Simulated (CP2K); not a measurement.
# BPH2OF2 (SMILES FB(F)OP) at GFN1-xTB

Aim: the energy difference between two shapes of BPH2OF2 at GFN1-xTB, from 2 runs. 

Program for the calculation: CP2K 2026.2.

2 further runs of the same task are left out: 2 set aside as unsound or not needed.

## (1) Starting point

The species is BPH2OF2 (7 atoms), meant as a singlet with charge 0. As SMILES, `FB(F)OP`. Geometry: relaxed at GFN2-xTB. This is one conformer, not always the lowest.

Bond lengths: F1–B2 1.316 Å, B2–F3 1.323 Å, B2–O4 1.314 Å, O4–P5 1.682 Å, P5–H6 1.407 Å, P5–H7 1.401 Å. Angles: F1–B2–F3 115.9°, F1–B2–O4 120.1°, F3–B2–O4 123.9°, B2–O4–P5 136.1°, O4–P5–H6 96.3°, O4–P5–H7 91.5°, H6–P5–H7 91.9°.

## (2) Energy and forces at GFN1-xTB

Contents of gas.inp:

```
&GLOBAL
  PROJECT gas
  RUN_TYPE ENERGY_FORCE
  PRINT_LEVEL MEDIUM
&END GLOBAL

&FORCE_EVAL
  METHOD Quickstep
  &DFT
    &QS
      METHOD XTB
      EPS_DEFAULT 1.0E-10
      &XTB
        GFN_TYPE 1
        CHECK_ATOMIC_CHARGES F
      &END XTB
    &END QS
    &POISSON
      PERIODIC NONE
      POISSON_SOLVER ANALYTIC
    &END POISSON
    &SCF
      SCF_GUESS ATOMIC
      EPS_SCF 1.0E-07
      MAX_SCF 150
      ADDED_MOS 8
      &DIAGONALIZATION
        ALGORITHM STANDARD
      &END DIAGONALIZATION
      &MIXING
        METHOD BROYDEN_MIXING
        ALPHA 0.4
        NBUFFER 8
      &END MIXING
      &SMEAR ON
        METHOD FERMI_DIRAC
        ELECTRONIC_TEMPERATURE [K] 300
      &END SMEAR
    &END SCF
    &PRINT
      &MOMENTS
        PERIODIC F
        REFERENCE COM
        MAX_MOMENT 1
      &END MOMENTS
      &MO ON
        ENERGIES T
        OCCUPATION_NUMBERS T
        NDIGITS 6
        &EACH
          QS_SCF 0
        &END EACH
        ADD_LAST NUMERIC
      &END MO
      &HIRSHFELD OFF
      &END HIRSHFELD
    &END PRINT
  &END DFT
  &SUBSYS
    &CELL
      ABC 12.3 13.7 12.4
      PERIODIC NONE
    &END CELL
    &COORD
      F      7.307395     5.022005     7.317025
      B      6.287455     5.737755     6.894175
      F      5.106425     5.416125     7.397215
      O      6.481185     6.726435     6.050965
      P      5.507195     7.767205     5.158755
      H      4.992605     8.478335     6.257975
      H      6.560805     8.677995     5.002785
    &END COORD
  &END SUBSYS
  &PRINT
    &FORCES ON
    &END FORCES
  &END PRINT
&END FORCE_EVAL
```

Started as:

```sh
$ OMP_NUM_THREADS=1 cp2k.psmp gas.inp > gas.out
```

Output:

```text
CP2K| version string:                                       CP2K version 2026.2
[...]
 GLOBAL| Method name                                                        CP2K
[...]
 GLOBAL| Run type                                                   ENERGY_FORCE
[...]
                             - Atoms:                                          7
[...]
                             - Spherical basis functions:                     29
[...]
 Number of electrons:                                                         30
[...]
     1 NoMix/Diag. 0.40E+00    0.0     0.98412864       -19.9993738176 -2.00E+01
[...]
   134 Broy./Diag. 0.40E+00    0.0     0.00000010       -20.2731805688  4.89E-07
  *** SCF run converged in   134 steps ***
[...]
  Fermi energy:                                                -0.28149732450735
[...]
 TB_DIPOLE| Moment [Debye]         -0.75554818       1.92416209      -1.33224388
 TB_DIPOLE| Derivative [a.u.]       0.00000000       0.00000000       0.00000000
[...]
 ENERGY| Total FORCE_EVAL ( QS ) energy [hartree]            -20.273180619364194
 FORCES| Atomic forces [hartree/bohr]
 FORCES|   Atom     x               y               z               |f|
 FORCES|      1  7.22665467E-03 -6.30276501E-03  3.26806488E-03   1.01306284E-02
 FORCES|      2  2.41202131E-03 -1.17231783E-02  1.15545267E-02   1.66360405E-02
 FORCES|      3 -6.82453713E-03 -1.04310321E-03  1.68546063E-03   7.10655676E-03
 FORCES|      4 -4.68334947E-03  1.56399158E-02 -1.33633950E-02   2.10978921E-02
 FORCES|      5  8.07186423E-04  8.11633628E-04 -3.76524696E-03   3.93540134E-03
 FORCES|      6  4.86094330E-04  5.48247125E-04  6.94310510E-04   1.00942047E-03
 FORCES|      7  5.75929869E-04  2.06924996E-03 -7.37207995E-05   2.14916853E-03
 FORCES| Sum     1.45066251E-16 -1.05818132E-16 -7.88079454E-17
 FORCES| Total atomic force                                       1.96092801E-16
[...]
```

Wall time 0.7 s (1 thread of Arm Neoverse N1, shared host); peak memory 0.15 GiB.

## (3) The distorted shape, same level

Contents of gas.inp:

```
&GLOBAL
   PROJECT gas
   RUN_TYPE ENERGY_FORCE
   PRINT_LEVEL MEDIUM
&END GLOBAL

&FORCE_EVAL
   METHOD Quickstep
   &DFT
      CHARGE 0
      MULTIPLICITY 1
      ! Quickstep
      &QS
         METHOD XTB
         EPS_DEFAULT 1.0E-10
         &XTB
            GFN_TYPE 1
            CHECK_ATOMIC_CHARGES F
         &END XTB
      &END QS
      ! cluster boundary conditions
      &POISSON
         PERIODIC NONE
         POISSON_SOLVER ANALYTIC
      &END POISSON
      ! self-consistent field
      &SCF
         SCF_GUESS ATOMIC
         EPS_SCF 1.0E-07
         MAX_SCF 150
         ADDED_MOS 8
         &DIAGONALIZATION
            ALGORITHM STANDARD
         &END DIAGONALIZATION
         &MIXING
            METHOD BROYDEN_MIXING
            ALPHA 0.4
            NBUFFER 8
         &END MIXING
         &SMEAR ON
            METHOD FERMI_DIRAC
            ELECTRONIC_TEMPERATURE [K] 300
         &END SMEAR
      &END SCF
      &PRINT
         &MOMENTS
            PERIODIC F
            REFERENCE COM
            MAX_MOMENT 1
         &END MOMENTS
         &MO ON
            ENERGIES T
            OCCUPATION_NUMBERS T
            NDIGITS 6
            &EACH
               QS_SCF 0
            &END EACH
            ADD_LAST NUMERIC
         &END MO
         &HIRSHFELD OFF
         &END HIRSHFELD
      &END PRINT
   &END DFT
   ! structure
   &SUBSYS
      ! box in angstrom
      &CELL
         ABC [angstrom] 12.5 13.7 12.2
         PERIODIC NONE
      &END CELL
      &COORD
         F      7.497524     5.020990     7.142236
         B      6.268661     5.574273     6.750984
         F      5.202550     5.296061     7.217536
         O      6.686090     6.712878     5.983450
         P      5.627196     7.628318     5.008411
         H      5.002476     8.428371     6.165015
         H      6.718382     8.679010     4.982464
      &END COORD
   &END SUBSYS
   &PRINT
      &FORCES ON
      &END FORCES
   &END PRINT
&END FORCE_EVAL
```

Started as:

```sh
$ OMP_NUM_THREADS=1 cp2k.psmp gas.inp > gas.out
```

Output:

```text
CP2K| version string:                                       CP2K version 2026.2
[...]
 GLOBAL| Method name                                                        CP2K
[...]
 GLOBAL| Run type                                                   ENERGY_FORCE
[...]
                             - Atoms:                                          7
[...]
                             - Spherical basis functions:                     29
[...]
 Number of electrons:                                                         30
[...]
     1 NoMix/Diag. 0.40E+00    0.0     1.16284302       -19.8989267086 -1.99E+01
[...]
    72 Broy./Diag. 0.40E+00    0.0     0.00000005       -20.2308333287  3.79E-07
  *** SCF run converged in    72 steps ***
[...]
  Fermi energy:                                                -0.27904062170675
[...]
 TB_DIPOLE| Moment [Debye]         -2.06860685       0.64226951      -1.00754165
 TB_DIPOLE| Derivative [a.u.]       0.00000000       0.00000000       0.00000000
[...]
 ENERGY| Total FORCE_EVAL ( QS ) energy [hartree]            -20.230833335085912
 FORCES| Atomic forces [hartree/bohr]
 FORCES|   Atom     x               y               z               |f|
 FORCES|      1 -4.02455206E-02 -7.84561317E-03  6.89360526E-04   4.10089112E-02
 FORCES|      2  1.94382698E-01  6.49026552E-02 -5.40806717E-02   2.11947416E-01
 FORCES|      3 -1.13868575E-01 -3.40006532E-02  4.50993241E-02   1.27106435E-01
 FORCES|      4 -5.42725861E-02 -2.82530735E-02  5.12836949E-03   6.14007324E-02
 FORCES|      5  2.77649610E-02  4.05689332E-02  3.38251419E-02   5.96730393E-02
 FORCES|      6  9.48887638E-03 -1.81812229E-02 -2.36255801E-02   3.12851990E-02
 FORCES|      7 -2.32498533E-02 -1.71910256E-02 -7.03594415E-03   2.97588903E-02
 FORCES| Sum    -2.25514052E-16 -6.93889390E-17  2.86229374E-17
 FORCES| Total atomic force                                       2.37677691E-16
[...]
```

Run time: 0.6 s. Hardware: 1 thread of Arm Neoverse N1, shared host; peak memory 0.15 GiB.

## (4) What came out

At GFN1-xTB:

| quantity | value |
| --- | --- |
| first shape: total energy | -20.27318 Eh |
| first shape: dipole moment (from atomic charges alone) | 2.46 D |
| first shape: HOMO energy | -12.38 eV |
| first shape: LUMO energy | -6.76 eV |
| first shape: HOMO–LUMO gap | 5.62 eV |
| first shape: dispersion energy | -4.57 kJ/mol |
| first shape: largest force on an atom | 1.085 eV/Å |
| distorted shape: total energy | -20.23083 Eh |
| distorted shape: dipole moment (from atomic charges alone) | 2.39 D |
| distorted shape: HOMO energy | -12.35 eV |
| distorted shape: LUMO energy | -6.70 eV |
| distorted shape: HOMO–LUMO gap | 5.66 eV |
| distorted shape: dispersion energy | -4.58 kJ/mol |
| distorted shape: largest force on an atom | 10.899 eV/Å |
| energy change with the atoms displaced | 1.152 eV |

With the atoms displaced the energy rises by 1.15 eV (27 kcal/mol). The first shape isn't relaxed at this level, so the change isn't measured from a minimum. The largest force (first shape) is 1.08 eV/Å: the shape isn't a stationary point for this species at this level. The dipole (first shape) comes from point charges on the atoms alone, without atomic dipoles, so it is partial. The dipole (distorted shape) comes from point charges on the atoms alone, without atomic dipoles, so it is partial.
